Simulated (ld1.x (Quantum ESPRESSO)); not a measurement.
# Rhenium: generating and testing a PAW potential, part 2 of 2

Do these settings give a usable potential? It is generated, then checked for transferability, scattering, ghosts and hardness.

ld1.x (Quantum ESPRESSO) 7.5; PBEsol, scalar-relativistic. Step numbers count through all parts.

### Step 3. Transferability test

Re.test.in reads:

```
 &input
   title='Re', zed=75., rel=1, dft='PBESOL', iswitch=2,
   config='[Xe] 4f14 5d5 6s2 6p0'
 /
 &test
   file_pseudo='Re.UPF', nconf=8,
   configts(1)='5s2 5p6 5d5 6s2 6p0',
   configts(2)='5s2 5p6 5d5 6s1 6p0',
   configts(3)='5s2 5p6 5d5 6s0 6p0',
   configts(4)='5s2 5p6 5d4 6s0 6p0',
   configts(5)='5s2 5p6 5d5.5 6s1.5 6p0',
   configts(6)='5s2 5p6 5d5 6s0 6p1',
   configts(7)='5s2 5p6 5d6 6s1 6p0',
   configts(8)='5s2 5p6 5d3 6s0 6p0'
 /
```

Launch:

```
$ ld1.x < Re.test.in > Re.test.out
```

Re.test.out, the pseudopotential blocks, each with the warnings that came before it:

```text
     ---------------------- Testing the pseudopotential ----------------------

     Re
     scalar relativistic calculation

     atomic number is 75.00   valence charge is 15.00
     dft =SLA  PW   PSX  PSC   lsd =0 sic =0 latt =0  beta=0.20 tr2=1.0E-14
     mesh =1275 r(mesh) = 100.23444 xmin = -7.00 dx = 0.01250

     n l     nl             e AE (Ry)        e PS (Ry)    De AE-PS (Ry)
     1 0     5S   1( 2.00)       -6.26883       -6.26882       -0.00001
     2 1     5P   1( 6.00)       -3.45674       -3.45670       -0.00004
     3 2     5D   1( 5.00)       -0.39678       -0.39676       -0.00002
     2 0     6S   1( 2.00)       -0.43955       -0.43955        0.00000
     3 1     6P   1( 0.00)       -0.09452       -0.09451       -0.00001

     eps = 4.8E-15  iter = 11

     Etot =  -33374.768986 Ry,  -16687.384493 Ha, -454086.864870 eV
     Etotps =  -785.089026 Ry,    -392.544513 Ha,  -10681.680367 eV

     Ekin =     290.660072 Ry,     145.330036 Ha,    3954.631739 eV
     Encl =    -551.841051 Ry,    -275.920525 Ha,   -7508.179992 eV
     Ehrt =     127.152332 Ry,      63.576166 Ha,    1729.995608 eV
     Ecxc =    -651.060379 Ry,    -325.530190 Ha,   -8858.127722 eV
     (Ecc =    -113.441856 Ry,     -56.720928 Ha,   -1543.455075 eV)

     ---------------------- End of pseudopotential test ----------------------

     ---------------------- Testing the pseudopotential ----------------------

     Re
     scalar relativistic calculation

     atomic number is 75.00   valence charge is 15.00
     dft =SLA  PW   PSX  PSC   lsd =0 sic =0 latt =0  beta=0.20 tr2=1.0E-14
     mesh =1275 r(mesh) = 100.23444 xmin = -7.00 dx = 0.01250

     n l     nl             e AE (Ry)        e PS (Ry)    De AE-PS (Ry)
     1 0     5S   1( 2.00)       -6.84135       -6.83941       -0.00194
     2 1     5P   1( 6.00)       -4.03112       -4.03205        0.00093
     3 2     5D   1( 5.00)       -0.95461       -0.95424       -0.00038
     2 0     6S   1( 1.00)       -0.93554       -0.93570        0.00016
     3 1     6P   1( 0.00)       -0.50957       -0.50979        0.00022

     eps = 9.0E-15  iter = 19

     Etot =  -33374.086003 Ry,  -16687.043002 Ha, -454077.572420 eV
     Etotps =  -784.405724 Ry,    -392.202862 Ha,  -10672.383565 eV
     dEtot_ae =       0.682982 Ry
     dEtot_ps =       0.683302 Ry,   Delta E=      -0.000320 Ry

     Ekin =     291.326636 Ry,     145.663318 Ha,    3963.700812 eV
     Encl =    -543.946987 Ry,    -271.973494 Ha,   -7400.775784 eV
     Ehrt =     118.906125 Ry,      59.453062 Ha,    1617.800242 eV
     Ecxc =    -650.691498 Ry,    -325.345749 Ha,   -8853.108835 eV
     (Ecc =    -113.441856 Ry,     -56.720928 Ha,   -1543.455075 eV)

     ---------------------- End of pseudopotential test ----------------------

     ---------------------- Testing the pseudopotential ----------------------

     Re
     scalar relativistic calculation

     atomic number is 75.00   valence charge is 15.00
     dft =SLA  PW   PSX  PSC   lsd =0 sic =0 latt =0  beta=0.20 tr2=1.0E-14
     mesh =1275 r(mesh) = 100.23444 xmin = -7.00 dx = 0.01250

     n l     nl             e AE (Ry)        e PS (Ry)    De AE-PS (Ry)
     1 0     5S   1( 2.00)       -7.49055       -7.48743       -0.00312
     2 1     5P   1( 6.00)       -4.68051       -4.68325        0.00274
     3 2     5D   1( 5.00)       -1.57624       -1.57546       -0.00078
     2 0     6S   1( 0.00)       -1.47335       -1.47428        0.00093
     3 1     6P   1( 0.00)       -0.97572       -0.97679        0.00106

     eps = 4.9E-16  iter = 22

     Etot =  -33372.884760 Ry,  -16686.442380 Ha, -454061.228672 eV
     Etotps =  -783.203635 Ry,    -391.601818 Ha,  -10656.028313 eV
     dEtot_ae =       1.884226 Ry
     dEtot_ps =       1.885391 Ry,   Delta E=      -0.001165 Ry

     Ekin =     291.842040 Ry,     145.921020 Ha,    3970.713241 eV
     Encl =    -534.946547 Ry,    -267.473273 Ha,   -7278.318553 eV
     Ehrt =     110.196766 Ry,      55.098383 Ha,    1499.303380 eV
     Ecxc =    -650.295895 Ry,    -325.147947 Ha,   -8847.726381 eV
     (Ecc =    -113.441856 Ry,     -56.720928 Ha,   -1543.455075 eV)

     ---------------------- End of pseudopotential test ----------------------

     ---------------------- Testing the pseudopotential ----------------------

     Re
     scalar relativistic calculation

     atomic number is 75.00   valence charge is 15.00
     dft =SLA  PW   PSX  PSC   lsd =0 sic =0 latt =0  beta=0.20 tr2=1.0E-14
     mesh =1275 r(mesh) = 100.23444 xmin = -7.00 dx = 0.01250

     n l     nl             e AE (Ry)        e PS (Ry)    De AE-PS (Ry)
     1 0     5S   1( 2.00)       -8.45792       -8.45801        0.00009
     2 1     5P   1( 6.00)       -5.62786       -5.63643        0.00857  !
     3 2     5D   1( 4.00)       -2.43189       -2.43196        0.00007
     2 0     6S   1( 0.00)       -2.15626       -2.15702        0.00076
     3 1     6P   1( 0.00)       -1.56594       -1.57223        0.00629  !

     eps = 7.9E-15  iter = 22

     Etot =  -33370.888725 Ry,  -16685.444363 Ha, -454034.071239 eV
     Etotps =  -781.207759 Ry,    -390.603879 Ha,  -10628.873033 eV
     dEtot_ae =       3.880260 Ry
     dEtot_ps =       3.881267 Ry,   Delta E=      -0.001007 Ry

     Ekin =     289.053030 Ry,     144.526515 Ha,    3932.766828 eV
     Encl =    -519.300294 Ry,    -259.650147 Ha,   -7065.440443 eV
     Ehrt =      98.428825 Ry,      49.214413 Ha,    1339.192392 eV
     Ecxc =    -649.389320 Ry,    -324.694660 Ha,   -8835.391811 eV
     (Ecc =    -113.441856 Ry,     -56.720928 Ha,   -1543.455075 eV)

     ---------------------- End of pseudopotential test ----------------------

     ---------------------- Testing the pseudopotential ----------------------

     Re
     scalar relativistic calculation

     atomic number is 75.00   valence charge is 15.00
     dft =SLA  PW   PSX  PSC   lsd =0 sic =0 latt =0  beta=0.20 tr2=1.0E-14
     mesh =1275 r(mesh) = 100.23444 xmin = -7.00 dx = 0.01250

     n l     nl             e AE (Ry)        e PS (Ry)    De AE-PS (Ry)
     1 0     5S   1( 2.00)       -6.18623       -6.18469       -0.00154
     2 1     5P   1( 6.00)       -3.37973       -3.37948       -0.00025
     3 2     5D   1( 5.50)       -0.34423       -0.34395       -0.00028
     2 0     6S   1( 1.50)       -0.41484       -0.41505        0.00021
     3 1     6P   1( 0.00)       -0.08428       -0.08434        0.00005

     eps = 5.5E-16  iter = 15

     Etot =  -33374.740675 Ry,  -16687.370337 Ha, -454086.479679 eV
     Etotps =  -785.060428 Ry,    -392.530214 Ha,  -10681.291266 eV
     dEtot_ae =       0.028311 Ry
     dEtot_ps =       0.028598 Ry,   Delta E=      -0.000287 Ry

     Ekin =     291.583506 Ry,     145.791753 Ha,    3967.195702 eV
     Encl =    -553.588194 Ry,    -276.794097 Ha,   -7531.951088 eV
     Ehrt =     128.138950 Ry,      64.069475 Ha,    1743.419234 eV
     Ecxc =    -651.194690 Ry,    -325.597345 Ha,   -8859.955115 eV
     (Ecc =    -113.441856 Ry,     -56.720928 Ha,   -1543.455075 eV)

     ---------------------- End of pseudopotential test ----------------------

     ---------------------- Testing the pseudopotential ----------------------

     Re
     scalar relativistic calculation

     atomic number is 75.00   valence charge is 15.00
     dft =SLA  PW   PSX  PSC   lsd =0 sic =0 latt =0  beta=0.20 tr2=1.0E-14
     mesh =1275 r(mesh) = 100.23444 xmin = -7.00 dx = 0.01250

     n l     nl             e AE (Ry)        e PS (Ry)    De AE-PS (Ry)
     1 0     5S   1( 2.00)       -6.95523       -6.95029       -0.00493
     2 1     5P   1( 6.00)       -4.14439       -4.14657        0.00218
     3 2     5D   1( 5.00)       -1.05350       -1.05192       -0.00158
     2 0     6S   1( 0.00)       -1.00649       -1.00678        0.00029
     3 1     6P   1( 1.00)       -0.56928       -0.56942        0.00014

     eps = 5.9E-15  iter = 19

     Etot =  -33373.654458 Ry,  -16686.827229 Ha, -454071.700953 eV
     Etotps =  -783.974099 Ry,    -391.987049 Ha,  -10666.511002 eV
     dEtot_ae =       1.114527 Ry
     dEtot_ps =       1.114928 Ry,   Delta E=      -0.000400 Ry

     Ekin =     292.949774 Ry,     146.474887 Ha,    3985.784722 eV
     Encl =    -543.726916 Ry,    -271.863458 Ha,   -7397.781562 eV
     Ehrt =     117.400992 Ry,      58.700496 Ha,    1597.321868 eV
     Ecxc =    -650.597948 Ry,    -325.298974 Ha,   -8851.836030 eV
     (Ecc =    -113.441856 Ry,     -56.720928 Ha,   -1543.455075 eV)

     ---------------------- End of pseudopotential test ----------------------

     ---------------------- Testing the pseudopotential ----------------------

     Re
     scalar relativistic calculation

     atomic number is 75.00   valence charge is 15.00
     dft =SLA  PW   PSX  PSC   lsd =0 sic =0 latt =0  beta=0.20 tr2=1.0E-14
     mesh =1275 r(mesh) = 100.23444 xmin = -7.00 dx = 0.01250

     n l     nl             e AE (Ry)        e PS (Ry)    De AE-PS (Ry)
     1 0     5S   1( 2.00)       -6.11021       -6.10769       -0.00253
     2 1     5P   1( 6.00)       -3.30871       -3.30852       -0.00019
     3 2     5D   1( 6.00)       -0.29626       -0.29593       -0.00033
     2 0     6S   1( 1.00)       -0.39189       -0.39238        0.00049
     3 1     6P   1( 0.00)       -0.07507       -0.07522        0.00015

     eps = 5.8E-15  iter = 16

     Etot =  -33374.699149 Ry,  -16687.349574 Ha, -454085.914690 eV
     Etotps =  -785.018410 Ry,    -392.509205 Ha,  -10680.719579 eV
     dEtot_ae =       0.069837 Ry
     dEtot_ps =       0.070617 Ry,   Delta E=      -0.000780 Ry

     Ekin =     292.359788 Ry,     146.179894 Ha,    3977.757558 eV
     Encl =    -555.116932 Ry,    -277.558466 Ha,   -7552.750631 eV
     Ehrt =     129.056149 Ry,      64.528075 Ha,    1755.898363 eV
     Ecxc =    -651.317415 Ry,    -325.658707 Ha,   -8861.624869 eV
     (Ecc =    -113.441856 Ry,     -56.720928 Ha,   -1543.455075 eV)

     ---------------------- End of pseudopotential test ----------------------

     Warning: n=1, l=0 expected 0 nodes, found 1
     Warning: n=2, l=1 expected 0 nodes, found 1
     Warning: n=3, l=1 expected 1 nodes, found 0
     ---------------------- Testing the pseudopotential ----------------------

     Re
     scalar relativistic calculation

     atomic number is 75.00   valence charge is 15.00
     dft =SLA  PW   PSX  PSC   lsd =0 sic =0 latt =0  beta=0.20 tr2=1.0E-14
     mesh =1275 r(mesh) = 100.23444 xmin = -7.00 dx = 0.01250

     n l     nl             e AE (Ry)        e PS (Ry)    De AE-PS (Ry)
     1 0     5S   1( 2.00)       -9.52379       -9.53081        0.00702  !
     2 1     5P   1( 6.00)       -6.66663       -6.68606        0.01943  !
     3 2     5D   1( 3.00)       -3.37127       -3.37429        0.00302
     2 0     6S   1( 0.00)       -2.90013       -2.90145        0.00133
     3 1     6P   1( 0.00)       -2.22166       -0.75182       -1.46984  !

     eps = 2.3E-15  iter = 37

     Etot =  -33367.994096 Ry,  -16683.997048 Ha, -453994.687798 eV
     Etotps =  -778.311170 Ry,    -389.155585 Ha,  -10589.462940 eV
     dEtot_ae =       6.774890 Ry
     dEtot_ps =       6.777856 Ry,   Delta E=      -0.002966 Ry

     Ekin =     284.560189 Ry,     142.280094 Ha,    3871.638603 eV
     Encl =    -500.953090 Ry,    -250.476545 Ha,   -6815.814008 eV
     Ehrt =      86.406486 Ry,      43.203243 Ha,    1175.620136 eV
     Ecxc =    -648.324756 Ry,    -324.162378 Ha,   -8820.907670 eV
     (Ecc =    -113.441856 Ry,     -56.720928 Ha,   -1543.455075 eV)

     ---------------------- End of pseudopotential test ----------------------
```

Energies count from the reference configuration 5s2 5p6 5d5 6s2 6p0; the error is all-electron less pseudo. A star marks tests that logged a warning.

```csv
valence configuration,charge,ΔE all-electron (eV),error AE − PS (meV)
5s2 5p6 5d5 6s1 6p0,+1,9.292,-4.4
5s2 5p6 5d5 6s0 6p0,+2,25.636,-16
5s2 5p6 5d4 6s0 6p0,+3,52.794,-14
5s2 5p6 5d5.5 6s1.5 6p0,0,0.385,-3.9
5s2 5p6 5d5 6s0 6p1,+1,15.164,-5.4
5s2 5p6 5d6 6s1 6p0,0,0.950,-11
5s2 5p6 5d3 6s0 6p0 *,+4,92.177,-40
```

### Step 4. Scattering by logarithmic derivatives

Taken from the files of the generation run. The phase is arctan(r·u′/u) with u = r·R, unwrapped, with energies in Ry. A pole is an energy at which the radial function vanishes at the test radius. The pseudo phase is shifted by a multiple of π to meet the all-electron one at the reference energy. Levels narrower than the energy grid can be missing from the poles. Left out: s, where the overlap operator is not positive , so their phases aren't trusted. The last column is the largest difference on the grid between −1 and +1 Ry.

| channel | radius (bohr) | reference (Ry) | poles AE | poles PS | window around the reference with phases within 0.05 rad (Ry) | largest difference near zero (rad) |
| --- | --- | --- | --- | --- | --- | --- |
| p | 2.59 | -0.09 | -3.37, 3.94 | -3.37, 2.48 | below 0.7 | 0.078 |
| d | 2.59 | -0.40 | 0.18 | 0.19 | the whole range | 0.000 |

Phases (rad) along the scan:

```csv
E (Ry),p AE,p PS,d AE,d PS
-8.00,1.426,1.425,1.433,1.433
-7.52,1.420,1.419,1.428,1.428
-7.04,1.414,1.413,1.423,1.423
-6.56,1.407,1.406,1.418,1.418
-6.08,1.399,1.397,1.411,1.411
-5.60,1.389,1.387,1.404,1.404
-5.12,1.376,1.374,1.396,1.396
-4.64,1.357,1.355,1.387,1.387
-4.16,1.323,1.321,1.375,1.375
-3.68,1.143,1.139,1.361,1.361
-3.20,-1.691,-1.692,1.343,1.343
-2.72,-1.771,-1.773,1.320,1.320
-2.24,-1.812,-1.815,1.285,1.285
-1.76,-1.854,-1.856,1.229,1.228
-1.28,-1.907,-1.909,1.109,1.109
-0.80,-1.986,-1.988,0.643,0.642
-0.32,-2.124,-2.124,-1.152,-1.152
0.16,-2.416,-2.417,-1.561,-1.561
0.64,-3.115,-3.157,-1.692,-1.692
1.12,-3.942,-4.033,-1.783,-1.783
1.60,-4.319,-4.415,-1.882,-1.882
2.08,-4.486,-4.599,-2.033,-2.033
2.56,-4.578,-4.733,-2.349,-2.349
3.04,-4.638,-4.896,-3.142,-3.142
3.52,-4.682,-5.318,-3.987,-3.987
4.00,-4.717,-6.899,-4.327,-4.327
4.48,-4.747,-7.476,-4.477,-4.477
4.96,-4.776,-7.629,-4.561,-4.561
```

### Step 5. Plane-wave convergence, by spherical Bessel functions

A separate test, outside the generator: the pseudo-atom's Hamiltonian at the reference potential is diagonalised in spherical Bessel functions j_l(qr) that vanish at 20 bohr, with q² up to the cutoff.

No cutoffs are read. The overlap operator is not positive in s (lowest eigenvalue -0.167), so the test is not defined there. The ghost test is not conclusive.

### Step 6. Results

What follows sums up all 2 parts.

```
                                                quantity                                                          value
                                                 cutoffs                                                 not determined
                                            bound ghosts                                                 not determined
                            largest test error (AE − PS)  -40 meV, for 5s2 5p6 5d3 6s0 6p0 (this test logged a warning)
largest phase difference near zero energy, channels read                                                      0.078 rad
         lowest eigenvalue of the overlap (Bessel basis)                                                     -0.167 (s)
```

In words: The overlap operator is not positive definite in s, so a plane-wave run would break down once the basis is large enough. By total energies transferability is fair: the largest error is 40 meV on 92.2 eV, for 5s2 5p6 5d3 6s0 6p0. That test lies far up in energy; among those under 40 eV, nearer to bonding, the largest error is 16 meV. No cutoffs are read. Ghosts could not be judged. Of the channels read, p scatters worst near zero energy, by up to 0.08 rad. All of this concerns the isolated atom, not yet a solid.

Run time: the calculation behind this took 3.1 s on one thread of Intel Xeon 6975P-C. The machine was shared with other jobs.
